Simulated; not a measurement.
# SbWN: lattice vibrations and screening, part 3 of 4

Aim: for SbWN, find the equilibrium cell, tighten the relaxation for response calculations and get the zone-centre modes.

DFT PBE+D3(BJ), scalar-relativistic, plane waves, PAW. Earlier steps stand in the parts before. This is a trial structure built by rule; it need not be a known or stable form of this composition.

## 5. Relaxing to 0.001 eV/Å, with the smearing for a metal

The response runs start from a cell at rest, found with their own mesh and filling of the bands.

input.yaml

```yaml
crystal:
  lattice:
    - [1.6951837796, 0.9787148115, 4.9716369928]
    - [-1.6951837796, 0.9787148115, 4.9716369928]
    - [0.0, -1.957429623, 4.9716369928]
  atoms:
    - { symbol: Sb, position: [0.2310437419, 0.2310437419, 0.2310437419] }
    - { symbol: W, position: [0.0432034029, 0.0432034029, 0.0432034029] }
    - { symbol: "N", position: [0.7257528553, 0.7257528553, 0.7257528553] }
basis:
  ecutwfc: 420
kpoints:
  mp_grid: { grid: [15, 15, 15] }
hamiltonian:
  xc: pbe
  dispersion: d3bj
scf:
  occupations: { method: fermi_dirac, width: 0.15 }
output:
  forces: true
  stress: true
  eigenvalues: true
relax:
  adjacent_minimum: "off"
  f_tol: 0.001
  max_steps: 60
  cell: { stress_tol: 0.01 }
```

The program printed:

```text
Warning: RAYON_NUM_THREADS=1 ignored (pool sized by the plan → 1); use --threads N
basis.fft_grid_basis auto: the FFT boxes are laid along the combinations [[1, 0, -1], [0, 1, -1], [0, 0, 1]] of the cell's own vectors, 3.390, 3.390 and 5.343 Å long. The dense box has 24×24×36 points. Along the cell's own vectors, as sized, it would have 36×36×36, 2.25 times as many. Of the 6 symmetry operations that the crystal satisfies within crystal.symmetry.tolerance (time reversal apart; of a slab, those that keep its plane) the dense box along the cell's own vectors carries 6, and the one as laid loses 4 of those. basis.fft_grid_basis: typed keeps the cell's own vectors: state it where this run's energies or levels are differenced outside the engine with another run's, or held beside a run that keeps those vectors.
Engine: dft, x86_64-unknown-linux-gnu
Pseudopotentials: kind: paw
Pseudopotential: Sb, paw, valence charge 15, recommended cutoff 420 eV (normal), Sb.paw
Pseudopotential: W, paw, valence charge 14, recommended cutoff 420 eV (normal), W.paw
Pseudopotential: N, paw, valence charge 5, recommended cutoff 420 eV (normal), N.paw
Functional definition: PBE
  parameter kappa = 0.804
  parameter beta = 0.06672455060314922
  exchange = pbe_x(kappa = kappa, mu = beta*pi^2/3)
  correlation = pbe_c(beta = beta)
Crystal: 3 atoms, lattice volume = 49.491 Å³
Basis set: ecut = 420 eV, 953 PW (Γ), FFT grids on a1−a3, a2−a3, a3, exchange–correlation on 48×48×72 points (8 copies of the dense FFT grid, shifted against one another)
Bands: 21, of which v1, the nominal top of the filled ones, is band 17 counted from 1 (16 counted from 0)
Symmetry: 6 space group operations
Space group: R3m (ITA 160), of the structure as read, at distance tolerance 3.7e-5 Å
k-points: 344 of 3375 (time reversal used)
Non-local potential: Sb, projectors of the file, l = 0: 2, l = 1: 2, l = 2: 2, l = 3: 2
Non-local potential: W, projectors of the file, l = 0: 3, l = 1: 2, l = 2: 2, l = 3: 1
Non-local potential: N, projectors of the file, l = 0: 2, l = 1: 2, l = 2: 1
PAW form: soft (Blöchl's): semilocal exchange-correlation on the pseudo side does not see the compensation charge
PAW one-centre angular grid: Sb, 590 points (default); XC on 64 Gauss nodes
PAW one-centre angular grid: W, 590 points (default); XC on 64 Gauss nodes
PAW one-centre angular grid: N, 110 points (default); XC on 64 Gauss nodes
Initial density: superposition of atomic densities (neutral atoms: chi_scale 0, normalization atom), corrected by the library's trained network
Initial wavefunctions: pseudopotential atomic-orbital guess
Functional: x = pbe(κ = 0.804, μ = 0.2195149727645171), c = pbe(β = 0.06672455060314922)
SCF iter   1: F=—  HF=-17254.329522 eV  |F-HF|=—  |Δ(HF+E_count)|=         —  Δρ=7.47e-3  dr2=2.28e-2  ethr=1.77e-3  ⟨swp⟩=5.3  Hψ=35503  notcnv=0
preconditioner: auto → Kerker (q_TF=auto, 2.563 Å⁻¹)  [metal: Δε(μ)=0.019 eV  Ē_g=8.571 eV  σ=0.150 eV  W_gap=0.03  n_scr=16 (ndim 8)  ℏωp=21.1 eV  f_vac=0.000  D(μ)=1.47/eV (n_scr^D=14)]
SCF iter   2: F=—  HF=-17254.328712 eV  |F-HF|=—  |Δ(HF+E_count)|=   8.10e-4  Δρ=4.52e-3  dr2=9.97e-3  ethr=6.70e-5  ⟨swp⟩=1.0  Hψ=9976  notcnv=0
SCF iter   3: F=—  HF=-17254.327806 eV  |F-HF|=—  |Δ(HF+E_count)|=   9.06e-4  Δρ=7.02e-4  dr2=4.18e-4  ethr=2.93e-5  ⟨swp⟩=2.0  Hψ=9409  notcnv=0
SCF iter   4: F=—  HF=-17254.327750 eV  |F-HF|=—  |Δ(HF+E_count)|=   5.64e-5  Δρ=1.88e-4  dr2=2.10e-5  ethr=1.23e-6  ⟨swp⟩=2.0  Hψ=9650  notcnv=0
SCF iter   5: F=—  HF=-17254.327747 eV  |F-HF|=—  |Δ(HF+E_count)|=   2.71e-6  Δρ=6.33e-5  dr2=2.28e-6  ethr=6.16e-8  ⟨swp⟩=2.0  Hψ=11643  notcnv=0
SCF iter   6: F=—  HF=-17254.327747 eV  |F-HF|=—  |Δ(HF+E_count)|=   4.17e-7  Δρ=1.65e-5  dr2=1.61e-7  ethr=6.72e-9  ⟨swp⟩=2.0  Hψ=9614  notcnv=0
SCF iter   7: F=-17254.327748 eV  HF=-17254.327748 eV  |F-HF|=3.70e-9  |Δ(HF+E_count)|=   4.28e-8  Δρ=5.28e-6  dr2=2.28e-8  ethr=2.94e-10  ⟨swp⟩=4.3  Hψ=24360  notcnv=0
SCF 1 converged in 7 iterations: F = -17254.327748 eV  dr2 = 2.28e-8
relax step   1: F+E_penalty+E_count = -17254.32774753 eV  Δ(F+E_penalty+E_count) = +0.000e0 eV  max|allowed force component| = 1.409e-2 eV/Å  Δτ_max = 0.0000 Å  P = +0.254 GPa  Ω = 49.491 Å³  (7 SCF iters, dr2 threshold 1.00e-7 eV, accepted)
Crystal: 3 atoms, lattice volume = 49.678 Å³
Initial density: handed on by an earlier stage of this run
Initial wavefunctions: those handed on with the density
iter 1 solved again at ethr=4.48e-7 eV; its pass at ethr=3.10e-3 eV (dr2=1.52e-4 eV) is discarded
SCF iter   1: F=—  HF=-17254.327474 eV  |F-HF|=—  |Δ(HF+E_count)|=         —  Δρ=4.41e-4  dr2=1.64e-4  ethr=4.48e-7  ⟨swp⟩=2.5  Hψ=41086  notcnv=0
preconditioner: auto → Kerker (q_TF=auto, 2.561 Å⁻¹)  [metal: Δε(μ)=0.006 eV  Ē_g=8.547 eV  σ=0.150 eV  W_gap=0.01  n_scr=16 (ndim 8)  ℏωp=21.1 eV  f_vac=0.000  D(μ)=1.50/eV (n_scr^D=14)]
SCF iter   2: F=—  HF=-17254.327452 eV  |F-HF|=—  |Δ(HF+E_count)|=   2.22e-5  Δρ=2.51e-4  dr2=6.29e-5  ethr=4.48e-7  ⟨swp⟩=1.0  Hψ=7225  notcnv=0
SCF iter   3: F=—  HF=-17254.327438 eV  |F-HF|=—  |Δ(HF+E_count)|=   1.36e-5  Δρ=4.95e-5  dr2=3.11e-6  ethr=1.85e-7  ⟨swp⟩=2.0  Hψ=8443  notcnv=0
SCF iter   4: F=—  HF=-17254.327438 eV  |F-HF|=—  |Δ(HF+E_count)|=   6.90e-7  Δρ=1.96e-5  dr2=3.10e-7  ethr=9.16e-9  ⟨swp⟩=2.1  Hψ=9452  notcnv=0
iter 5 did not close the SCF: its close was put off for the readings that it lacked (scf_convergence_deferred on its scf_iter line)
SCF iter   5: F=-17254.327438 eV  HF=-17254.327438 eV  |F-HF|=4.15e-10  |Δ(HF+E_count)|=   1.19e-8  Δρ=6.54e-6  dr2=2.60e-8  ethr=9.13e-10  ⟨swp⟩=2.0  Hψ=11452  notcnv=0
SCF iter   6: F=-17254.327438 eV  HF=-17254.327438 eV  |F-HF|=5.02e-10  |Δ(HF+E_count)|=   3.70e-9  Δρ=2.05e-6  dr2=2.72e-9  ethr=7.65e-11  ⟨swp⟩=2.0  Hψ=23138  notcnv=0
SCF 2 converged in 6 iterations: F = -17254.327438 eV  dr2 = 2.72e-9
relax step   2: F+E_penalty+E_count = -17254.32743764 eV  Δ(F+E_penalty+E_count) = +3.099e-4 eV  max|allowed force component| = 2.951e-2 eV/Å  Δτ_max = 0.0025 Å  P = -0.331 GPa  Ω = 49.678 Å³  energy of the carried Pulay correction = -2.586e-4 eV  (6 SCF iters, dr2 threshold 3.00e-7 eV, rejected (line search))
Crystal: 3 atoms, lattice volume = 49.585 Å³
iter 1 solved again at ethr=1.46e-7 eV; its pass at ethr=3.10e-3 eV (dr2=4.96e-5 eV) is discarded
SCF iter   1: F=—  HF=-17254.327742 eV  |F-HF|=—  |Δ(HF+E_count)|=         —  Δρ=2.61e-4  dr2=5.55e-5  ethr=1.46e-7  ⟨swp⟩=2.2  Hψ=40555  notcnv=0
preconditioner: auto → Kerker (q_TF=auto, 2.562 Å⁻¹)  [metal: Δε(μ)=0.006 eV  Ē_g=8.558 eV  σ=0.150 eV  W_gap=0.01  n_scr=16 (ndim 8)  ℏωp=21.1 eV  f_vac=0.000  D(μ)=1.49/eV (n_scr^D=14)]
SCF iter   2: F=—  HF=-17254.327736 eV  |F-HF|=—  |Δ(HF+E_count)|=   6.34e-6  Δρ=1.47e-4  dr2=2.12e-5  ethr=1.46e-7  ⟨swp⟩=1.0  Hψ=7224  notcnv=0
SCF iter   3: F=—  HF=-17254.327731 eV  |F-HF|=—  |Δ(HF+E_count)|=   4.47e-6  Δρ=2.74e-5  dr2=9.79e-7  ethr=6.23e-8  ⟨swp⟩=2.0  Hψ=8609  notcnv=0
SCF iter   4: F=—  HF=-17254.327729 eV  |F-HF|=—  |Δ(HF+E_count)|=   2.67e-6  Δρ=1.12e-5  dr2=9.60e-8  ethr=2.88e-9  ⟨swp⟩=2.1  Hψ=9451  notcnv=0
SCF iter   5: F=—  HF=-17254.327729 eV  |F-HF|=—  |Δ(HF+E_count)|=   5.29e-9  Δρ=3.73e-6  dr2=8.39e-9  ethr=2.82e-10  ⟨swp⟩=2.0  Hψ=11497  notcnv=0
SCF iter   6: F=—  HF=-17254.327729 eV  |F-HF|=—  |Δ(HF+E_count)|=   1.02e-9  Δρ=1.17e-6  dr2=9.19e-10  ethr=2.47e-11  ⟨swp⟩=2.0  Hψ=11331  notcnv=0
SCF iter   7: F=—  HF=-17254.327729 eV  |F-HF|=—  |Δ(HF+E_count)|=  1.02e-10  Δρ=3.53e-7  dr2=7.18e-11  ethr=2.70e-12  ⟨swp⟩=2.0  Hψ=11701  notcnv=0
SCF iter   8: F=—  HF=-17254.327729 eV  |F-HF|=—  |Δ(HF+E_count)|=  3.64e-11  Δρ=9.71e-8  dr2=4.93e-12  ethr=1.00e-12  ⟨swp⟩=1.0  Hψ=7224  notcnv=0
SCF iter   9: F=-17254.327729 eV  HF=-17254.327729 eV  |F-HF|=3.64e-12  |Δ(HF+E_count)|=    0.00e0  Δρ=2.48e-8  dr2=3.24e-13  ethr=1.00e-12  ⟨swp⟩=5.8  Hψ=28749  notcnv=0
SCF 3 converged in 9 iterations: F = -17254.327729 eV  dr2 = 3.24e-13
relax step   3: F+E_penalty+E_count = -17254.32772860 eV  Δ(F+E_penalty+E_count) = +1.893e-5 eV  max|allowed force component| = 1.075e-3 eV/Å  Δτ_max = 0.0009 Å  P = -0.021 GPa  Ω = 49.585 Å³  energy of the carried Pulay correction = -1.297e-4 eV  (9 SCF iters, accepted)
Crystal: 3 atoms, lattice volume = 49.583 Å³
iter 1 solved again at ethr=3.65e-9 eV; its pass at ethr=3.10e-3 eV (dr2=1.24e-6 eV) is discarded
SCF iter   1: F=—  HF=-17254.327728 eV  |F-HF|=—  |Δ(HF+E_count)|=         —  Δρ=6.41e-5  dr2=1.35e-6  ethr=3.65e-9  ⟨swp⟩=2.0  Hψ=36978  notcnv=0
SCF iter   2: F=—  HF=-17254.327728 eV  |F-HF|=—  |Δ(HF+E_count)|=   5.68e-7  Δρ=3.58e-5  dr2=4.77e-7  ethr=3.65e-9  ⟨swp⟩=1.0  Hψ=7224  notcnv=0
SCF iter   3: F=—  HF=-17254.327728 eV  |F-HF|=—  |Δ(HF+E_count)|=   8.70e-8  Δρ=4.93e-6  dr2=9.89e-9  ethr=1.40e-9  ⟨swp⟩=2.0  Hψ=9378  notcnv=0
iter 4 did not close the SCF: its close was put off for the readings that it lacked (scf_convergence_deferred on its scf_iter line)
SCF iter   4: F=-17254.327728 eV  HF=-17254.327728 eV  |F-HF|=4.73e-11  |Δ(HF+E_count)|=  7.93e-10  Δρ=1.05e-6  dr2=7.92e-10  ethr=2.91e-11  ⟨swp⟩=2.7  Hψ=12476  notcnv=0
iter 5 did not close the SCF: its close was put off for the readings that it lacked (scf_convergence_deferred on its scf_iter line)
SCF iter   5: F=-17254.327728 eV  HF=-17254.327728 eV  |F-HF|=4.37e-11  |Δ(HF+E_count)|=  1.27e-10  Δρ=3.59e-7  dr2=1.32e-10  ethr=2.33e-12  ⟨swp⟩=2.5  Hψ=10336  notcnv=0
SCF iter   6: F=-17254.327728 eV  HF=-17254.327728 eV  |F-HF|=0.00e0  |Δ(HF+E_count)|=  3.64e-12  Δρ=1.07e-7  dr2=1.13e-11  ethr=1.00e-12  ⟨swp⟩=2.1  Hψ=20199  notcnv=0
SCF 4 converged in 6 iterations: F = -17254.327728 eV  dr2 = 1.13e-11
relax step   4: F+E_penalty+E_count = -17254.32772784 eV  Δ(F+E_penalty+E_count) = +7.638e-7 eV  max|allowed force component| = 7.714e-3 eV/Å  Δτ_max = 0.0008 Å  P = -0.035 GPa  Ω = 49.583 Å³  energy of the carried Pulay correction = -1.268e-4 eV  (6 SCF iters, dr2 threshold 2.26e-9 eV, rejected (line search))
Crystal: 3 atoms, lattice volume = 49.582 Å³
iter 1 solved again at ethr=2.82e-9 eV; its pass at ethr=3.10e-3 eV (dr2=9.58e-7 eV) is discarded
SCF iter   1: F=—  HF=-17254.327734 eV  |F-HF|=—  |Δ(HF+E_count)|=         —  Δρ=5.51e-5  dr2=1.02e-6  ethr=2.82e-9  ⟨swp⟩=2.0  Hψ=36815  notcnv=0
preconditioner: auto → Kerker (q_TF=auto, 2.562 Å⁻¹)  [metal: Δε(μ)=0.006 eV  Ē_g=8.559 eV  σ=0.150 eV  W_gap=0.01  n_scr=16 (ndim 8)  ℏωp=21.1 eV  f_vac=0.000  D(μ)=1.49/eV (n_scr^D=14)]
SCF iter   2: F=—  HF=-17254.327734 eV  |F-HF|=—  |Δ(HF+E_count)|=   2.82e-7  Δρ=3.03e-5  dr2=3.53e-7  ethr=2.82e-9  ⟨swp⟩=1.0  Hψ=7224  notcnv=0
SCF iter   3: F=—  HF=-17254.327733 eV  |F-HF|=—  |Δ(HF+E_count)|=   6.98e-8  Δρ=4.19e-6  dr2=7.19e-9  ethr=1.04e-9  ⟨swp⟩=2.0  Hψ=9428  notcnv=0
SCF iter   4: F=—  HF=-17254.327733 eV  |F-HF|=—  |Δ(HF+E_count)|=  3.93e-10  Δρ=8.59e-7  dr2=4.78e-10  ethr=2.11e-11  ⟨swp⟩=2.6  Hψ=12185  notcnv=0
SCF iter   5: F=—  HF=-17254.327733 eV  |F-HF|=—  |Δ(HF+E_count)|=  1.16e-10  Δρ=2.68e-7  dr2=6.95e-11  ethr=1.41e-12  ⟨swp⟩=2.3  Hψ=10187  notcnv=0
SCF iter   6: F=—  HF=-17254.327733 eV  |F-HF|=—  |Δ(HF+E_count)|=  3.64e-12  Δρ=7.30e-8  dr2=5.28e-12  ethr=1.00e-12  ⟨swp⟩=1.0  Hψ=7224  notcnv=0
SCF iter   7: F=-17254.327733 eV  HF=-17254.327733 eV  |F-HF|=0.00e0  |Δ(HF+E_count)|=  7.28e-12  Δρ=2.68e-8  dr2=4.28e-13  ethr=1.00e-12  ⟨swp⟩=5.8  Hψ=28883  notcnv=0
SCF 5 converged in 7 iterations: F = -17254.327733 eV  dr2 = 4.28e-13
relax step   5: F+E_penalty+E_count = -17254.32773345 eV  Δ(F+E_penalty+E_count) = -4.847e-6 eV  max|allowed force component| = 2.402e-4 eV/Å  Δτ_max = 0.0001 Å  P = -0.012 GPa  Ω = 49.582 Å³  energy of the carried Pulay correction = -1.254e-4 eV  (7 SCF iters, accepted)
Crystal: 3 atoms, lattice volume = 49.579 Å³
iter 1 solved again at ethr=3.82e-10 eV; its pass at ethr=3.10e-3 eV (dr2=1.30e-7 eV) is discarded
SCF iter   1: F=—  HF=-17254.327737 eV  |F-HF|=—  |Δ(HF+E_count)|=         —  Δρ=1.59e-5  dr2=1.39e-7  ethr=3.82e-10  ⟨swp⟩=2.0  Hψ=40488  notcnv=0
SCF iter   2: F=—  HF=-17254.327737 eV  |F-HF|=—  |Δ(HF+E_count)|=   1.60e-7  Δρ=7.34e-6  dr2=3.12e-8  ethr=3.82e-10  ⟨swp⟩=2.0  Hψ=8923  notcnv=0
iter 3 did not close the SCF: its close was put off for the readings that it lacked (scf_convergence_deferred on its scf_iter line)
SCF iter   3: F=-17254.327737 eV  HF=-17254.327737 eV  |F-HF|=3.27e-10  |Δ(HF+E_count)|=   6.77e-9  Δρ=1.38e-6  dr2=9.83e-10  ethr=9.16e-11  ⟨swp⟩=2.0  Hψ=9098  notcnv=0
iter 4 did not close the SCF: its close was put off for the readings that it lacked (scf_convergence_deferred on its scf_iter line)
SCF iter   4: F=-17254.327737 eV  HF=-17254.327737 eV  |F-HF|=2.18e-11  |Δ(HF+E_count)|=  1.71e-10  Δρ=3.19e-7  dr2=5.80e-11  ethr=2.89e-12  ⟨swp⟩=2.1  Hψ=9952  notcnv=0
iter 5 did not close the SCF: its close was put off for the readings that it lacked (scf_convergence_deferred on its scf_iter line)
SCF iter   5: F=-17254.327737 eV  HF=-17254.327737 eV  |F-HF|=7.28e-12  |Δ(HF+E_count)|=  3.64e-12  Δρ=1.25e-7  dr2=1.09e-11  ethr=1.00e-12  ⟨swp⟩=1.0  Hψ=7224  notcnv=0
iter 6 did not close the SCF: its close was put off for the readings that it lacked (scf_convergence_deferred on its scf_iter line)
SCF iter   6: F=-17254.327737 eV  HF=-17254.327737 eV  |F-HF|=7.28e-12  |Δ(HF+E_count)|=    0.00e0  Δρ=3.98e-8  dr2=1.32e-12  ethr=1.00e-12  ⟨swp⟩=1.0  Hψ=7224  notcnv=0
SCF iter   7: F=-17254.327737 eV  HF=-17254.327737 eV  |F-HF|=3.64e-12  |Δ(HF+E_count)|=    0.00e0  Δρ=1.17e-8  dr2=1.02e-13  ethr=1.00e-12  ⟨swp⟩=1.9  Hψ=18679  notcnv=0
SCF 6 converged in 7 iterations: F = -17254.327737 eV  dr2 = 1.02e-13
relax step   6: F+E_penalty+E_count = -17254.32773692 eV  Δ(F+E_penalty+E_count) = -3.472e-6 eV  max|allowed force component| = 1.672e-4 eV/Å  Δτ_max = 0.0000 Å  P = -0.001 GPa  Ω = 49.579 Å³  energy of the carried Pulay correction = -1.222e-4 eV  (7 SCF iters, dr2 threshold 9.97e-10 eV, accepted)
Initial wavefunctions: pseudopotential atomic-orbital guess (no wavefunctions were taken with the density)
iter 1 solved again at ethr=1.12e-8 eV; its pass at ethr=3.10e-3 eV (dr2=3.79e-6 eV) is discarded
SCF iter   1: F=—  HF=-17254.327859 eV  |F-HF|=—  |Δ(HF+E_count)|=         —  Δρ=7.52e-6  dr2=4.64e-9  ethr=1.12e-8  ⟨swp⟩=3.2  Hψ=58217  notcnv=0
SCF iter   2: F=—  HF=-17254.327859 eV  |F-HF|=—  |Δ(HF+E_count)|=   5.15e-8  Δρ=3.95e-6  dr2=9.49e-10  ethr=1.37e-11  ⟨swp⟩=3.0  Hψ=14320  notcnv=0
SCF iter   3: F=—  HF=-17254.327859 eV  |F-HF|=—  |Δ(HF+E_count)|=   3.51e-9  Δρ=5.47e-7  dr2=2.56e-11  ethr=2.79e-12  ⟨swp⟩=2.0  Hψ=9890  notcnv=0
iter 4 did not close the SCF: its close was put off for the readings that it lacked (scf_convergence_deferred on its scf_iter line)
SCF iter   4: F=-17254.327859 eV  HF=-17254.327859 eV  |F-HF|=3.64e-12  |Δ(HF+E_count)|=  7.64e-11  Δρ=8.75e-8  dr2=9.93e-13  ethr=1.00e-12  ⟨swp⟩=1.0  Hψ=7224  notcnv=0
iter 5 did not close the SCF: its close was put off for the readings that it lacked (scf_convergence_deferred on its scf_iter line)
SCF iter   5: F=-17254.327859 eV  HF=-17254.327859 eV  |F-HF|=0.00e0  |Δ(HF+E_count)|=  3.64e-12  Δρ=1.22e-8  dr2=5.72e-14  ethr=1.00e-12  ⟨swp⟩=1.0  Hψ=7224  notcnv=0
iter 6 did not close the SCF: its close was put off for the readings that it lacked (scf_convergence_deferred on its scf_iter line)
SCF iter   6: F=-17254.327859 eV  HF=-17254.327859 eV  |F-HF|=0.00e0  |Δ(HF+E_count)|=  7.28e-12  Δρ=3.48e-9  dr2=6.99e-15  ethr=1.00e-12  ⟨swp⟩=1.0  Hψ=7224  notcnv=0
iter 7 did not close the SCF: its close was put off for the readings that it lacked (scf_convergence_deferred on its scf_iter line)
SCF iter   7: F=-17254.327859 eV  HF=-17254.327859 eV  |F-HF|=3.64e-12  |Δ(HF+E_count)|=    0.00e0  Δρ=1.31e-9  dr2=1.52e-15  ethr=1.00e-12  ⟨swp⟩=1.0  Hψ=7224  notcnv=0
SCF iter   8: F=-17254.327859 eV  HF=-17254.327859 eV  |F-HF|=3.64e-12  |Δ(HF+E_count)|=    0.00e0  Δρ=2.60e-10  dr2=5.32e-17  ethr=1.00e-12  ⟨swp⟩=2.6  Hψ=20693  notcnv=0
SCF 7 converged in 8 iterations: F = -17254.327859 eV  dr2 = 5.32e-17
relax step   7: F+E_penalty+E_count = -17254.32785942 eV  Δ(F+E_penalty+E_count) = -1.225e-4 eV  max|allowed force component| = 1.976e-4 eV/Å  Δτ_max = 0.0000 Å  P = +0.002 GPa  Ω = 49.579 Å³  stress off target by 3.60e-3 GPa  SCF on the basis re-selected at this cell (its energy is not comparable with the rows above)  (8 SCF iters)
basis re-selected at this cell: Δ(F+E_penalty+E_count) = -1.225e-4 eV, ΔP = +0.003 GPa vs the last step (what re-selecting the basis moved, of the pressure what is left beyond the Pulay correction that the steps carried, after the strain that the cell walked since its last selection, with what the two solves' SCF thresholds leave and, on support functions, any second-order correction that the steps lacked; it is no measure of the basis error at this ecutwfc). This SCF's stress stands 3.60e-3 GPa from its target on what of the cell is left free (relax.cell.stress_tol is 1.00e-2 GPa) and its largest allowed force component is 1.98e-4 eV/Å (relax.f_tol is 1.00e-3 eV/Å): within both
SCF converged after 8 iterations
Free energy (F): -17254.327859 eV
Harris-Foulkes:  -17254.327859 eV  (|F-HF|=3.64e-12)
Internal energy: -17254.216629 eV  (E = F + TS)
E sigma→0 (E₀):  -17254.272244 eV
Entropy (-TS):   -0.111231 eV (-37.077 meV/atom)
Fermi energy:    15.005507 eV
--- Per-component energies (eV) ---
  E_band       = -259.710518
  E_kinetic    = 789.611741
  E_local      = -2424.920502  (includes V_loc(G=0)·N_el)
  E_nonlocal   = 410.482803
  E_hartree    = 1008.551333
  E_xc         = -465.248844
  E_vxc        = -411.257159  (∫ρ·V_xc dr)
  E_paw        = -13266.439310  (= ΣΔE_a)
  E_vpaw       = -640.730079  (= ΣTr[D̂ρ^β])
  E_aug_tail   = 0.000013  (compensation charges beyond the density's cutoff)
  E_ewald      = -3304.927516
  E_disp       = -1.326347  (pairwise vdW)
  E_smearing   = -0.111231  (= −TS)
  E_closure    = 0.000000  (closes the sum)
  Σ components = -17254.327859   (vs F -17254.327859, Δ=0.00e0)
--- Forces (eV/Å), atoms counted from 1 ---
  atom   1  Sb    -0.00000000     0.00000000     0.00010164
  atom   2  W     -0.00000000     0.00000000     0.00009594
  atom   3  N     -0.00000000    -0.00000000    -0.00019756
  max |Σ_I F_I| component: 2.48e-8 eV/Å
--- Stress (GPa, compression-positive) ---
        0.000568      -0.000000      -0.000000
       -0.000000       0.000568       0.000000
       -0.000000       0.000000       0.003604
  P = ⅓ Tr σ = 0.0016 GPa (0.016 kbar)
--- Band table (eV; the first three rows and the last of 344) ---
  k-point 0: bands = ["-59.5641", "-23.8846", "-23.8846", "-23.7506", "-14.0140", "-14.0140", "-13.9765", "-13.9379", "-13.9379", "-1.5851", "3.7509", "8.1045", "8.1045", "9.0873", "14.7573", "14.7573", "15.4774", "16.3769", "17.7761", "19.6707", "19.6707"]
  k-point 1: bands = ["-59.5638", "-23.8952", "-23.8871", "-23.7496", "-14.0142", "-14.0112", "-13.9749", "-13.9392", "-13.9382", "-1.5254", "3.7977", "8.0601", "8.1815", "9.1208", "14.6645", "14.6893", "15.5055", "16.4011", "17.9255", "19.2181", "19.6142"]
  k-point 2: bands = ["-59.5628", "-23.9251", "-23.8942", "-23.7467", "-14.0152", "-14.0031", "-13.9699", "-13.9428", "-13.9390", "-1.3565", "3.9370", "7.9756", "8.4075", "9.1992", "14.3692", "14.5053", "15.5699", "16.3587", "18.0496", "18.6683", "19.4513"]
  k-point 343: bands = ["-59.5637", "-23.8950", "-23.8869", "-23.7529", "-14.0143", "-14.0112", "-13.9721", "-13.9406", "-13.9397", "-1.4112", "3.5699", "8.0424", "8.1948", "10.2665", "12.0609", "14.9817", "15.1125", "16.5504", "18.4496", "18.6310", "22.1791"]
--- Relaxed structure (6 steps of the walk, 4 accepted, 1 SCFs on fresh bases) ---
  F+E_penalty+E_count = -17254.32785942 eV   max|allowed force component| = 1.976e-4 eV/Å   (the final SCF, on the basis selected at the relaxed cell)
  cell:  # Å, volume = 49.5793 Å³
    - [1.6953169651180724, 0.9787917061726584, 4.979755159346537]
    - [-1.6953169651180724, 0.9787917061726584, 4.979755159346537]
    - [-1.1382699773101878e-20, -1.9575834123453169, 4.979755159346537]
  atoms:
    - { symbol: Sb, position: [0.23099510993602798, 0.23099510993602798, 0.23099510993602798] }
    - { symbol: W, position: [0.04326010172459643, 0.04326010172459643, 0.04326010172459643] }
    - { symbol: N, position: [0.7257447884393753, 0.7257447884393753, 0.7257447884393753] }
```

It took 3.4 min on 1 thread of an x86-64 CPU, shared host; peak memory 0.71 GiB.

Step by step:

```
step  E - E(step 1) (eV/cell)  largest force component (eV/Å)  pressure (GPa)  volume (Å³)
   1                   0.0000                          0.0141            0.25        49.49
   2                   0.0003                          0.0295           -0.33        49.68
   3                   0.0000                          0.0011           -0.02        49.58
   4                   0.0000                          0.0077           -0.04        49.58
   5                   0.0000                          0.0002           -0.01        49.58
   6                   0.0000                          0.0002            0.00        49.58
   7                  -0.0001                          0.0002            0.00        49.58
```

Step 1 is the start. Step 7 repeats the geometry before it on a plane-wave basis chosen anew for that cell, so its energy need not be comparable with the rows above.

Lengths and angles in the start's conventional setting:

|  | before | after | change |
| --- | --- | --- | --- |
| a (Å) | 3.390 | 3.391 | 0.0 % |
| b (Å) | 3.390 | 3.391 | 0.0 % |
| c (Å) | 14.915 | 14.939 | +0.2 % |
| volume (Å³/atom) | 16.50 | 16.53 | +0.2 % |
| shortest distance (Å) | 1.972 | 1.972 | 0.0 % |
| space group (0.01 Å) | R3m | R3m | same |

The run keeps the 6 symmetry operations of the start, so it could not have lowered the symmetry.

(Continued in part 4 of 4.)
